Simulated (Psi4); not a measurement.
**HBr (hydrogen bromide): HF/STO-3G**

Aim: the vertical singlet–triplet gap of HBr (hydrogen bromide) at HF/STO-3G, from 2 runs. 

Program for the calculation: Psi4 1.11.

## 1. The structure to begin with

The species is HBr (2 atoms), meant as a singlet with charge 0. As SMILES, `Br`. Geometry: relaxed at PBE0-D4/def2-TZVP.

Bond lengths: Br1–H2 1.420 Å.

## 2. A single-point energy at HF/STO-3G

Input file job.json:

```json
{
 "schema_name": "qcschema_input",
 "schema_version": 1,
 "molecule": {
  "schema_name": "qcschema_molecule",
  "schema_version": 2,
  "symbols": ["Br", "H"],
  "geometry": [-1.13992059, 0.41188471, -0.57646095, 1.13992059, -0.41188471, 0.57646095],
  "molecular_charge": 0,
  "molecular_multiplicity": 1,
  "fix_symmetry": "c1",
  "fix_com": true,
  "fix_orientation": true
 },
 "driver": "energy",
 "model": {
  "method": "scf",
  "basis": "STO-3G"
 },
 "keywords": {
  "puream": true,
  "e_convergence": 1e-09,
  "d_convergence": 1e-08,
  "scf_type": "pk",
  "scf_properties": ["QUADRUPOLE", "DIPOLE", "WIBERG_LOWDIN_INDICES"]
 }
}
```

The run is started by

```console
$ psi4 --qcschema job.json -n 1 --memory 2200MB
```

stdout:

```text
[...]
  Running in c1 symmetry.
[...]
  Nuclear repulsion =   13.038750043586015
[...]
  Multiplicity = 1
[...]
  Nalpha       = 18
  Nbeta        = 18
[...]
    Number of basis functions: 19
[...]
   @RHF iter   1: -2545.17664607220922   -1.36024e+00   1.13865e-02 ADIIS/DIIS
[...]
   @RHF iter   6: -2545.22814737603358   -5.91172e-12   4.45776e-09 DIIS
[...]
    Orbital Energies [Eh]
    ---------------------
    Doubly Occupied:
       1A   -484.483073     2A    -63.209202     3A    -57.759415
       4A    -57.756997     5A    -57.756997     6A     -9.154685
       7A     -6.906990     8A     -6.893087     9A     -6.893087
      10A     -2.264228    11A     -2.258810    12A     -2.258810
      13A     -2.245143    14A     -2.245143    15A     -0.892028
      16A     -0.487600    17A     -0.333489    18A     -0.333489
[...]
  @RHF Final Energy: -2545.22814737603358
   => Energetics <=
    Nuclear Repulsion Energy =             13.0387500435860151
    One-Electron Energy =               -3588.2692528826664784
    Two-Electron Energy =                1030.0023554630470244
    Total Energy =                      -2545.2281473760335757
[...]
 Multipole Moments:
 ------------------------------------------------------------------------------------
     Multipole            Electronic (a.u.)      Nuclear  (a.u.)        Total (a.u.)
 ------------------------------------------------------------------------------------
 L = 1.  Multiply by 2.5417464519 to convert [e a0] to [Debye]
 Dipole X            :         39.1901067          -38.7573001            0.4328066
 Dipole Y            :        -14.1604651           14.0040801           -0.1563850
 Dipole Z            :         19.8185438          -19.5996723            0.2188715
 Magnitude           :                                                    0.5095906
 L = 2.  Multiply by 1.3450342976 to convert [e a0^2] to [Debye ang]
 Quadrupole XX       :        -59.3301316           46.7790823          -12.5510493
 Quadrupole XY       :         16.7604188          -16.9025710           -0.1421523
[...]
```

The result, in JSON:

```text
{
 "driver": "energy",
 "model": {
  "method": "scf",
  "basis": "STO-3G"
 },
 "success": true,
 "return_result": -2545.2281473760336,
 "properties": {
  "calcinfo_nbasis": 19,
  "calcinfo_nmo": 19,
  "calcinfo_nalpha": 18,
  "calcinfo_nbeta": 18,
  "calcinfo_natom": 2,
  "nuclear_repulsion_energy": 13.038750043586015,
  "return_energy": -2545.2281473760336,
  "scf_one_electron_energy": -3588.2692528826665,
  "scf_two_electron_energy": 1030.002355463047,
  "scf_dipole_moment": [0.432806632741503, -0.1563849587213859, 0.2188714940893206],
  "scf_total_energy": -2545.2281473760336,
  "scf_iterations": 6
 }
}
```

Run time: 2.2 s. Hardware: 1 thread of Intel Xeon at 2.70GHz, shared host; peak memory 0.19 GiB.

## 3. The triplet: energy and forces at UHF/STO-3G

Input file input.in:

```
memory 2200 MB

molecule {
  0 3
  Br    -0.603220     0.217960    -0.305050
  H      0.603220    -0.217960     0.305050
  units angstrom
  symmetry c1
}

set {
  basis         STO-3G
  reference     uhf
  puream        true
  e_convergence 1e-09
  d_convergence 1e-08
  scf_type      pk
  maxiter       100
}

E, wfn = gradient('scf', return_wfn=True)
```

The run is started by

```console
$ psi4 -n 1 input.in input.out
```

input.out:

```text
[...]
  Running in c1 symmetry.
[...]
  Nuclear repulsion =   13.038750007487819
[...]
  Multiplicity = 3
[...]
  Nalpha       = 19
  Nbeta        = 17
[...]
    Number of basis functions: 19
[...]
   @UHF iter   1: -2544.91463232274236   -1.09822e+00   4.90740e-03 ADIIS/DIIS
[...]
   @UHF iter   7: -2544.91757683224841    4.54747e-13   2.21928e-09 DIIS
[...]
   @S^2 Observed:                2.000000000E+00
[...]
    Orbital Energies [Eh]
    ---------------------
    Alpha Occupied:
       1A   -484.539729     2A    -63.265127     3A    -57.818145
       4A    -57.813500     5A    -57.811378     6A     -9.213162
       7A     -6.971052     8A     -6.954832     9A     -6.946031
      10A     -2.321278    11A     -2.317369    12A     -2.312942
      13A     -2.301783    14A     -2.300664    15A     -0.954750
      16A     -0.564952    17A     -0.454171    18A     -0.390868
      19A     -0.025625
    Alpha Virtual:
    Beta Occupied:
[...]
  @UHF Final Energy: -2544.91757683224841
   => Energetics <=
    Nuclear Repulsion Energy =             13.0387500074878186
    One-Electron Energy =               -3586.3090358965064297
    Two-Electron Energy =                1028.3527090567699815
    Total Energy =                      -2544.9175768322484146
  UHF NO Occupations:
  HONO-2 :   17  A 2.0000000
  HONO-1 :   18  A 1.0000000
[...]
 Multipole Moments:
 ------------------------------------------------------------------------------------
     Multipole            Electronic (a.u.)      Nuclear  (a.u.)        Total (a.u.)
 ------------------------------------------------------------------------------------
 L = 1.  Multiply by 2.5417464519 to convert [e a0] to [Debye]
 Dipole X            :         -0.0000000            0.0000000           -0.0000000
 Dipole Y            :          0.0000000           -0.0000000            0.0000000
 Dipole Z            :         -1.9656157            1.4657917           -0.4998240
 Magnitude           :                                                    0.4998240
[...]
  -Total Gradient:
     Atom            X                  Y                   Z
    ------   -----------------  -----------------  -----------------
       1       -0.000000000000     0.000000000000     0.316920760764
       2        0.000000000000    -0.000000000000    -0.316920760756
[...]
```

Run time: 2.3 s. Hardware: 1 thread of Intel Xeon at 2.70GHz, shared host; peak memory 0.19 GiB.

## 4. Summary of results

At HF/STO-3G:

```
                                        quantity           value
                           singlet: total energy  -2545.22815 Eh
                          singlet: dipole moment          1.30 D
                            singlet: HOMO energy        -9.07 eV
                            singlet: LUMO energy        10.72 eV
                          singlet: HOMO–LUMO gap        19.79 eV
                           triplet: total energy  -2544.91758 Eh
                          triplet: dipole moment          1.27 D
     triplet: HOMO energy (highest over α and β)        -0.70 eV
      triplet: LUMO energy (lowest over α and β)         2.03 eV
                                   triplet: ⟨S²⟩           2.000
               triplet: largest force on an atom     16.297 eV/Å
vertical energy of the triplet above the singlet        8.451 eV
```

At this shape the triplet lies 8.45 eV (815 kJ/mol) above the singlet. In a minimal basis such a difference can be off by several eV, whatever the method.
